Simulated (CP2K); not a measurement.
# C2H7NSSn (SMILES C/N=[CH]/[SnH2][SH]), step by step


The results are computed with CP2K 2026.2.

1 further run of the same task is left out (set aside as unsound or not needed).

### Step 1. The molecule

C2H7NSSn: 12 atoms, total charge 0, spin state singlet. SMILES: `C/N=[CH]/[SnH2][SH]`. 

Bond lengths: C1–N2 1.403 Å, N2–C3 1.305 Å, C3–Sn4 2.147 Å, Sn4–S5 2.451 Å, C1–H6 1.157 Å, C1–H7 1.088 Å, C1–H8 1.121 Å, C3–H9 1.055 Å, Sn4–H10 1.791 Å, Sn4–H11 1.666 Å, S5–H12 1.401 Å. Some angles: C1–N2–C3 123.2°, N2–C3–Sn4 117.3°, C3–Sn4–S5 107.2°, N2–C1–H6 111.4°, N2–C1–H7 113.8°, N2–C1–H8 110.2°, N2–C3–H9 119.0°, Sn4–C3–H9 123.5°, C3–Sn4–H10 106.3°, C3–Sn4–H11 111.9°.

### Step 2. Energy and gradient at GFN2-xTB (run 1)

The input, mol.inp:

```
&GLOBAL
    PROJECT_NAME mol
    RUN_TYPE ENERGY_FORCE
    PRINT_LEVEL MEDIUM
&END GLOBAL

&FORCE_EVAL
    METHOD QS
    &DFT
        &QS
            METHOD XTB
            EPS_DEFAULT 1.0E-10
            &XTB
                GFN_TYPE TBLITE
                &TBLITE
                    METHOD GFN2
                &END TBLITE
                CHECK_ATOMIC_CHARGES F
            &END XTB
        &END QS
        &POISSON
            PERIODIC NONE
            POISSON_SOLVER ANALYTIC
        &END POISSON
        # SCF settings
        &SCF
            SCF_GUESS ATOMIC
            EPS_SCF 1.0E-07
            MAX_SCF 150
            ADDED_MOS 2
            &DIAGONALIZATION
                ALGORITHM STANDARD
            &END DIAGONALIZATION
            &MIXING
                METHOD DIRECT_P_MIXING
                ALPHA 0.4
            &END MIXING
            &SMEAR ON
                METHOD FERMI_DIRAC
                ELECTRONIC_TEMPERATURE [K] 300
            &END SMEAR
        &END SCF
        # extra output
        &PRINT
            &MOMENTS
                PERIODIC F
                REFERENCE COM
                MAX_MOMENT 1
            &END MOMENTS
            &MO ON
                ENERGIES T
                OCCUPATION_NUMBERS T
                NDIGITS 6
                &EACH
                    QS_SCF 0
                &END EACH
                ADD_LAST NUMERIC
            &END MO
            &HIRSHFELD OFF
            &END HIRSHFELD
        &END PRINT
    &END DFT
    &SUBSYS
        &CELL
            ABC 13.9 15.1 16.7
            PERIODIC NONE
        &END CELL
        &COORD
            C     -0.210113     1.221905     2.114466
            N      0.240787     0.245905     1.212566
            C     -0.092013     0.230305    -0.048934
            Sn     0.791787    -1.287695    -1.283034
            S     -0.087200    -0.983100    -3.550200
            H      0.077387     2.286105     1.762366
            H      0.159387     1.086405     3.128566
            H     -1.330313     1.250805     2.125466
            H     -0.706613     1.000805    -0.425234
            H      0.188687    -2.855795    -0.662134
            H      2.456687    -1.227695    -1.245234
            H     -1.411700    -1.023100    -3.095000
        &END COORD
        &TOPOLOGY
            &CENTER_COORDINATES
            &END CENTER_COORDINATES
        &END TOPOLOGY
    &END SUBSYS
    # extra output
    &PRINT
        &FORCES ON
        &END FORCES
    &END PRINT
&END FORCE_EVAL
```

Launch:

```
OMP_NUM_THREADS=1 cp2k.psmp -i mol.inp -o mol.out
```

Standard output:

```text
CP2K| version string:                                       CP2K version 2026.2
[...]
 GLOBAL| Method name                                                        CP2K
[...]
 GLOBAL| Run type                                                   ENERGY_FORCE
[...]
                             - Atoms:                                         12
[...]
                             - Spherical basis functions:                     37
[...]
 Number of electrons:                                                         30
[...]
  *** SCF run converged in    25 steps ***
[...]
  Fermi energy:                                                -0.31844488775658
[...]
 TB_DIPOLE| Moment [Debye]         -0.36743682       0.39273227       2.03176692
 TB_DIPOLE| Derivative [a.u.]       0.00000000       0.00000000       0.00000000
[...]
 ENERGY| Total FORCE_EVAL ( QS ) energy [hartree]            -16.060357040690231
 FORCES| Atomic forces [hartree/bohr]
 FORCES|   Atom     x               y               z               |f|
 FORCES|      1 -2.07270910E-02  4.17066465E-02 -1.14382592E-02   4.79571729E-02
 FORCES|      2 -5.16146763E-04 -1.84960866E-02 -5.58288524E-02   5.88152394E-02
 FORCES|      3  2.65045442E-02 -2.83684733E-03  7.29488529E-02   7.76664259E-02
 FORCES|      4 -1.68194745E-02 -1.24695513E-02 -3.56089367E-04   2.09406598E-02
 FORCES|      5 -1.92429070E-02 -1.61301573E-03  1.37300635E-02   2.36940063E-02
 FORCES|      6 -4.16927917E-03 -2.54457361E-02  9.22433346E-03   2.73853374E-02
 FORCES|      7  2.34043352E-03 -5.31348004E-03 -4.55215347E-03   7.37785880E-03
 FORCES|      8  1.19254399E-02 -1.15569806E-03  3.56872945E-03   1.25015033E-02
 FORCES|      9 -1.52975081E-02  1.58883332E-02 -1.26217309E-02   2.54118275E-02
 FORCES|     10  7.61700093E-03  1.02143465E-02 -5.34320307E-03   1.38167071E-02
 FORCES|     11  5.26937260E-03 -1.40534009E-03 -1.10346088E-03   5.56407174E-03
 FORCES|     12  2.31156154E-02  9.26429167E-04 -8.22823005E-03   2.45538941E-02
 FORCES| Sum     2.32452946E-16 -3.64291930E-17  2.49800181E-16
[...]
```

Wall time 0.3 s (1 thread of Arm Neoverse V1, shared host).

### Step 3. Energy and forces at GFN2-xTB (run 2)

The input, gas.inp:

```
&FORCE_EVAL
 METHOD QS
 &DFT
  &QS
   METHOD XTB
   EPS_DEFAULT 1.0E-10
   &XTB
    GFN_TYPE TBLITE
    &TBLITE
     METHOD GFN2
    &END TBLITE
    CHECK_ATOMIC_CHARGES F
   &END XTB
  &END QS
  &POISSON
   PERIODIC NONE
   POISSON_SOLVER ANALYTIC
  &END POISSON
  &SCF
   SCF_GUESS ATOMIC
   EPS_SCF 1.0E-07
   MAX_SCF 150
   ADDED_MOS 2
   &DIAGONALIZATION
    ALGORITHM STANDARD
   &END DIAGONALIZATION
   &MIXING
    METHOD DIRECT_P_MIXING
    ALPHA 0.4
   &END MIXING
   &SMEAR ON
    METHOD FERMI_DIRAC
    ELECTRONIC_TEMPERATURE [K] 300
   &END SMEAR
  &END SCF
  &PRINT
   &MOMENTS
    PERIODIC F
    REFERENCE COM
    MAX_MOMENT 1
   &END MOMENTS
   &MO ON
    ENERGIES T
    OCCUPATION_NUMBERS T
    NDIGITS 6
    &EACH
     QS_SCF 0
    &END EACH
    ADD_LAST NUMERIC
   &END MO
   &HIRSHFELD OFF
   &END HIRSHFELD
  &END PRINT
 &END DFT
 &SUBSYS
  &CELL
   ABC 14.1 15.1 17.2
   PERIODIC NONE
  &END CELL
  &COORD
   C      0.009652     1.145749     2.681304
   N      0.460552     0.169749     1.779404
   C      0.127752     0.154149     0.517904
   Sn     1.011552    -1.363851    -0.716196
   S     -0.087200    -0.983100    -3.550200
   H      0.297152     2.209949     2.329204
   H      0.379152     1.010249     3.695404
   H     -1.110548     1.174649     2.692304
   H     -0.486848     0.924649     0.141604
   H      0.408452    -2.931951    -0.095296
   H      2.676452    -1.303851    -0.678396
   H     -1.411700    -1.023100    -3.095000
  &END COORD
  &TOPOLOGY
   &CENTER_COORDINATES
   &END CENTER_COORDINATES
  &END TOPOLOGY
 &END SUBSYS
 &PRINT
  &FORCES ON
  &END FORCES
 &END PRINT
&END FORCE_EVAL
&GLOBAL
 PROJECT gas
 RUN_TYPE ENERGY_FORCE
 PRINT_LEVEL MEDIUM
&END GLOBAL
```

Launch:

```
OMP_NUM_THREADS=1 cp2k.psmp -i gas.inp > gas.out 2>&1
```

Standard output:

```text
CP2K| version string:                                       CP2K version 2026.2
[...]
 GLOBAL| Method name                                                        CP2K
[...]
 GLOBAL| Run type                                                   ENERGY_FORCE
[...]
                             - Atoms:                                         12
[...]
                             - Spherical basis functions:                     37
[...]
 Number of electrons:                                                         30
[...]
  *** SCF run converged in    33 steps ***
[...]
  Fermi energy:                                                -0.34061584364015
[...]
 TB_DIPOLE| Moment [Debye]          0.09687268       0.59408392       4.09493054
 TB_DIPOLE| Derivative [a.u.]       0.00000000       0.00000000       0.00000000
[...]
 ENERGY| Total FORCE_EVAL ( QS ) energy [hartree]            -16.026655558936238
 FORCES| Atomic forces [hartree/bohr]
 FORCES|   Atom     x               y               z               |f|
 FORCES|      1 -2.01218223E-02  4.14293177E-02 -9.79228992E-03   4.70867820E-02
 FORCES|      2 -1.25778067E-03 -1.88835581E-02 -6.02652727E-02   6.31670316E-02
 FORCES|      3  2.29806684E-02  4.02722776E-03  7.76306595E-02   8.10607734E-02
 FORCES|      4 -2.85764348E-02 -9.91397626E-03 -3.22517297E-02   4.42162145E-02
 FORCES|      5 -1.05839846E-02 -4.97604862E-03  3.98126253E-02   4.14949024E-02
 FORCES|      6 -4.11463911E-03 -2.59187129E-02  9.10894054E-03   2.77791780E-02
 FORCES|      7  2.35168296E-03 -5.27158468E-03 -4.39519418E-03   7.25518778E-03
 FORCES|      8  1.22697720E-02 -1.38026667E-03  3.35938650E-03   1.27960118E-02
 FORCES|      9 -1.48240101E-02  1.49056263E-02 -1.26136537E-02   2.45159791E-02
 FORCES|     10  6.36984133E-03  6.81647900E-03 -3.93074175E-03   1.01237343E-02
 FORCES|     11  1.12241622E-02 -1.38769137E-03  7.81674274E-04   1.13366009E-02
 FORCES|     12  2.42825448E-02  5.53187797E-04 -7.44440410E-03   2.54040774E-02
 FORCES| Sum     1.59594560E-16  9.36750677E-17  3.82506526E-16
[...]
```

Run time: 0.32 s. Hardware: 1 thread of Arm Neoverse V1, shared host.

### Step 4. Energy and gradient at GFN2-xTB (run 3)

The input, gas.inp:

```
&GLOBAL
 PROJECT_NAME gas
 RUN_TYPE ENERGY_FORCE
 PRINT_LEVEL MEDIUM
&END GLOBAL

&FORCE_EVAL
 METHOD Quickstep
 &DFT
  &QS
   METHOD XTB
   EPS_DEFAULT 1.0E-10
   &XTB
    GFN_TYPE TBLITE
    &TBLITE
     METHOD GFN2
    &END TBLITE
    CHECK_ATOMIC_CHARGES F
   &END XTB
  &END QS
  &POISSON
   PERIODIC NONE
   POISSON_SOLVER ANALYTIC
  &END POISSON
  &SCF
   SCF_GUESS ATOMIC
   EPS_SCF 1.0E-07
   MAX_SCF 150
   ADDED_MOS 2
   &DIAGONALIZATION
    ALGORITHM STANDARD
   &END DIAGONALIZATION
   &MIXING
    METHOD DIRECT_P_MIXING
    ALPHA 0.4
   &END MIXING
   &SMEAR ON
    METHOD FERMI_DIRAC
    ELECTRONIC_TEMPERATURE [K] 300
   &END SMEAR
  &END SCF
  &PRINT
   &MOMENTS
    PERIODIC F
    REFERENCE COM
    MAX_MOMENT 1
   &END MOMENTS
   &MO ON
    ENERGIES T
    OCCUPATION_NUMBERS T
    NDIGITS 6
    &EACH
     QS_SCF 0
    &END EACH
    ADD_LAST NUMERIC
   &END MO
   &HIRSHFELD OFF
   &END HIRSHFELD
  &END PRINT
 &END DFT
 &SUBSYS
  &CELL
   ABC 14.3 15.1 17.8
   PERIODIC NONE
  &END CELL
  &COORD
   C      0.229416     1.069594     3.248142
   N      0.680316     0.093594     2.346242
   C      0.347516     0.077994     1.084742
   Sn     1.231316    -1.440006    -0.149358
   S     -0.087200    -0.983100    -3.550200
   H      0.516916     2.133794     2.896042
   H      0.598916     0.934094     4.262242
   H     -0.890784     1.098494     3.259142
   H     -0.267084     0.848494     0.708442
   H      0.628216    -3.008106     0.471542
   H      2.896216    -1.380006    -0.111558
   H     -1.411700    -1.023100    -3.095000
  &END COORD
  &TOPOLOGY
   &CENTER_COORDINATES
   &END CENTER_COORDINATES
  &END TOPOLOGY
 &END SUBSYS
 &PRINT
  &FORCES ON
  &END FORCES
 &END PRINT
&END FORCE_EVAL
```

Launch:

```
OMP_NUM_THREADS=1 cp2k.psmp -i gas.inp -o gas.out
```

Standard output:

```text
CP2K| version string:                                       CP2K version 2026.2
[...]
 GLOBAL| Method name                                                        CP2K
[...]
 GLOBAL| Run type                                                   ENERGY_FORCE
[...]
                             - Atoms:                                         12
[...]
                             - Spherical basis functions:                     37
[...]
 Number of electrons:                                                         30
[...]
  *** SCF run converged in    42 steps ***
[...]
  Fermi energy:                                                -0.35110037521869
[...]
 TB_DIPOLE| Moment [Debye]          0.30201455       0.75560078       5.19671583
 TB_DIPOLE| Derivative [a.u.]       0.00000000       0.00000000       0.00000000
[...]
 ENERGY| Total FORCE_EVAL ( QS ) energy [hartree]            -15.991891334083983
 FORCES| Atomic forces [hartree/bohr]
 FORCES|   Atom     x               y               z               |f|
 FORCES|      1 -1.94262783E-02  4.11678565E-02 -8.31789980E-03   4.62748329E-02
 FORCES|      2 -2.49412281E-03 -1.82132673E-02 -6.31656466E-02   6.57863410E-02
 FORCES|      3  2.12771915E-02  7.32953355E-03  8.14774009E-02   8.45281480E-02
 FORCES|      4 -2.56252529E-02 -1.17346833E-02 -2.74986067E-02   3.93767667E-02
 FORCES|      5 -1.57470261E-02 -3.30027951E-03  2.82587502E-02   3.25179587E-02
 FORCES|      6 -4.01493949E-03 -2.61682946E-02  9.03097077E-03   2.79724474E-02
 FORCES|      7  2.31264056E-03 -5.14257872E-03 -4.21059551E-03   7.03729613E-03
 FORCES|      8  1.24593663E-02 -1.59833975E-03  3.22843594E-03   1.29697069E-02
 FORCES|      9 -1.48698799E-02  1.49549761E-02 -1.23300230E-02   2.44293697E-02
 FORCES|     10  5.39580585E-03  3.53141586E-03 -1.47193723E-03   6.61454593E-03
 FORCES|     11  1.66580117E-02 -1.34760181E-03  2.90861511E-03   1.69636501E-02
 FORCES|     12  2.40744836E-02  5.21263053E-04 -7.90946403E-03   2.53458497E-02
 FORCES| Sum    -1.28369537E-16 -3.75133952E-17  6.93889390E-17
[...]
```

Run time: 0.34 s. Hardware: 1 thread of Arm Neoverse V1, shared host.

(Part 1 of 2 ends here.)
